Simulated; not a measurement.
# C2H5BGe: rigid torsion scan from a Python script

The task is a rigid torsion scan, for C2H5BGe.

All numbers are computed with an electronic-structure code, driven from Python. Level of theory: Hartree-Fock/def2-SVP.

### 1 Starting point

Bond lengths: B1–Ge2 2.018 Å, Ge2–C3 1.894 Å, C3–C4 1.205 Å, B1–H5 1.181 Å, B1–H6 1.181 Å, Ge2–H7 1.550 Å, Ge2–H8 1.550 Å, C4–H9 1.058 Å. Angles: B1–Ge2–C3 109.3°, B1–Ge2–H7 109.5°, B1–Ge2–H8 109.5°, C3–Ge2–H7 109.5°, C3–Ge2–H8 109.5°, H7–Ge2–H8 109.6°, Ge2–B1–H5 120.0°, Ge2–B1–H6 120.0°, H5–B1–H6 120.1°, Ge2–C3–C4 180.0°, C3–C4–H9 180.0°.

The script holds or builds the structure itself.

### 2 The code

File torsion_c2h5bge.py:

```python
import dft as az
from ase import Atoms

atoms = Atoms(["B", "Ge", "C", "C", "H", "H", "H", "H", "H"], positions=[
    (-1.5429, 1.0121, 0.055),
    (-0.4947, -0.6954, -0.1817),
    (1.349, -0.3367, 0.0586),
    (2.5222, -0.1077, 0.2115),
    (-1.3325, 1.9358, -0.6501),
    (-2.3629, 1.0886, 0.9015),
    (-0.9598, -1.737, 0.8676),
    (-0.7309, -1.2531, -1.6083),
    (3.5525, 0.0934, 0.3459),
])

first = az.Crystal.molecule_from_ase(atoms).calculation()
first = first.basis(gaussian="def2-SVP")
first = first.functional("hf")
first = first.relax(force_tolerance=0.02, max_steps=80)
atoms.positions = first.run(threads=1).report["positions_ang"]

start = atoms.get_dihedral(2, 1, 0, 4)
energies = {}
for turn in range(0, 360, 30):
    turned = atoms.copy()
    turned.set_dihedral(2, 1, 0, 4, start + turn, indices=[0, 4, 5])
    base = az.Crystal.molecule_from_ase(turned).calculation().basis(gaussian="def2-SVP").functional("hf")
    energies[round((start + turn) % 360)] = base.run(threads=1).report["free_energy_ev"]
floor = min(energies.values())
print("dihedral C2-Ge1-B0-H4 (deg)   E - E(min) (kJ/mol)")
for angle, e in sorted(energies.items()):
    print(f"{angle:8d} {96.485332 * (e - floor):14.3f}  " + "#" * int(30 * (e - floor) / max(max(energies.values()) - floor, 1e-9)))
```

### 3 The input behind the calls

The engine receives this input (first run):

```yaml
crystal:
  periodic: [false, false, false]
  atoms:
    - { symbol: B, position_ang: [-1.5429, 1.0121, 0.055] }
    - { symbol: Ge, position_ang: [-0.4947, -0.6954, -0.1817] }
    - { symbol: C, position_ang: [1.349, -0.3367, 0.0586] }
    - { symbol: C, position_ang: [2.5222, -0.1077, 0.2115] }
    - { symbol: H, position_ang: [-1.3325, 1.9358, -0.6501] }
    - { symbol: H, position_ang: [-2.3629, 1.0886, 0.9015] }
    - { symbol: H, position_ang: [-0.9598, -1.737, 0.8676] }
    - { symbol: H, position_ang: [-0.7309, -1.2531, -1.6083] }
    - { symbol: H, position_ang: [3.5525, 0.0934, 0.3459] }
basis:
  gaussian:
    orbitals: def2-SVP
hamiltonian:
  xc: hf
relax:
  f_tol: 0.02
  max_steps: 80
```

### 4 Launch

On the command line:

```console
$ python torsion_c2h5bge.py
```

Standard output:

```text
dihedral C2-Ge1-B0-H4 (deg)   E - E(min) (kJ/mol)
       0          0.000
      30          0.864  #######
      60          2.562  ######################
      90          3.368  #############################
     120          2.539  ######################
     150          1.089  #########
     180          0.434  ###
     210          1.115  #########
     240          2.568  ######################
     270          3.370  ##############################
     300          2.529  ######################
     330          0.830  #######
```

Wall time 64 s (1 thread of Arm Neoverse V2, shared host); peak memory 0.27 GiB.

### 5 How the relaxation of run 0 went

Relaxation path:

| step | energy from step 1 (eV) | largest force component (eV/Å) |
| --- | --- | --- |
| 1 | 0.0000 | 1.5579 |
| 2 | -0.0809 | 0.5020 |
| 3 | -0.0929 | 0.1782 |
| 4 | -0.0972 | 0.1352 |
| 5 | -0.0986 | 0.0535 |
| 6 | -0.0992 | 0.0934 |
| 7 | -0.0996 | 0.0595 |
| 8 | -0.1013 | 0.0119 |
| 9 | -0.1017 | 0.0296 |
| 10 | -0.0986 | 0.3337 |
| 11 | -0.1013 | 0.0495 |
| 12 | -0.1019 | 0.0135 |
| 13 | -0.1031 | 0.0824 |
| 14 | -0.1037 | 0.1054 |
| 15 | -0.1047 | 0.0760 |
| 16 | -0.1060 | 0.0583 |
| 17 | -0.1071 | 0.0946 |
| 18 | -0.1073 | 0.0986 |
| 19 | -0.1088 | 0.0045 |
| 20 | -0.1092 | 0.0737 |
| 21 | -0.1095 | 0.0493 |
| 22 | -0.1097 | 0.0231 |
| 23 | -0.1099 | 0.0262 |
| 24 | -0.1100 | 0.0303 |
| 25 | -0.1101 | 0.0405 |
| 26 | -0.1102 | 0.0309 |
| 27 | -0.1102 | 0.0053 |

Step 1 is the start. Steps 10, 11 were tried and not accepted.

Before: Bond lengths: B1–Ge2 2.018 Å, Ge2–C3 1.894 Å, C3–C4 1.205 Å, B1–H5 1.181 Å, B1–H6 1.181 Å, Ge2–H7 1.550 Å, Ge2–H8 1.550 Å, C4–H9 1.058 Å. Angles: B1–Ge2–C3 109.3°, B1–Ge2–H7 109.5°, B1–Ge2–H8 109.5°, C3–Ge2–H7 109.5°, C3–Ge2–H8 109.5°, H7–Ge2–H8 109.6°, Ge2–B1–H5 120.0°, Ge2–B1–H6 120.0°, H5–B1–H6 120.1°, Ge2–C3–C4 180.0°, C3–C4–H9 180.0°.

After: Bond lengths: B1–Ge2 2.089 Å, Ge2–C3 1.928 Å, C3–C4 1.198 Å, B1–H5 1.197 Å, B1–H6 1.199 Å, Ge2–H7 1.536 Å, Ge2–H8 1.536 Å, C4–H9 1.066 Å. Angles: B1–Ge2–C3 112.2°, B1–Ge2–H7 110.7°, B1–Ge2–H8 110.8°, C3–Ge2–H7 107.4°, C3–Ge2–H8 107.4°, H7–Ge2–H8 108.1°, Ge2–B1–H5 122.0°, Ge2–B1–H6 119.3°, H5–B1–H6 118.6°, Ge2–C3–C4 179.1°, C3–C4–H9 179.9°.

Run 0 is this relaxation; the runs after it count from 1.

### 6 What each run gave

From the records of these 12 runs:

| run | turn (°) | energy from run 1 (eV) | SCF cycles | CPU time (s) |
| --- | --- | --- | --- | --- |
| 1 | 0 | 0.0000 | 11 | 1 |
| 2 | 30 | 0.0090 | 11 | 1 |
| 3 | 60 | 0.0265 | 11 | 1 |
| 4 | 90 | 0.0349 | 11 | 1 |
| 5 | 120 | 0.0263 | 11 | 1 |
| 6 | 150 | 0.0113 | 11 | 1 |
| 7 | 180 | 0.0045 | 11 | 1 |
| 8 | 210 | 0.0116 | 11 | 1 |
| 9 | 240 | 0.0266 | 11 | 1 |
| 10 | 270 | 0.0349 | 11 | 1 |
| 11 | 300 | 0.0262 | 11 | 1 |
| 12 | 330 | 0.0086 | 11 | 1 |

### 7 What came out

| quantity | value |
| --- | --- |
| runs compared | 12 |
| range of energy | 0.035 eV |
| lowest point, turn (°) | 0 |

The lowest point lies at a turn of 0°, the highest 0.035 eV (3.4 kJ/mol) above it at 270°. The grid can miss the true lowest and highest points, and the rest of the molecule is held rigid. Run 0: After 24 moves the largest shift is 0.990 Å, of atom 6 (H). So large a move can change the bonding: the results belong to the relaxed structure. The scan is rigid and the energies are electronic, in a modest basis. With rigid groups the curve can differ much from the relaxed path, the start wasn't checked as a minimum of this torsion, and equivalent turns needn't return to the same energy.
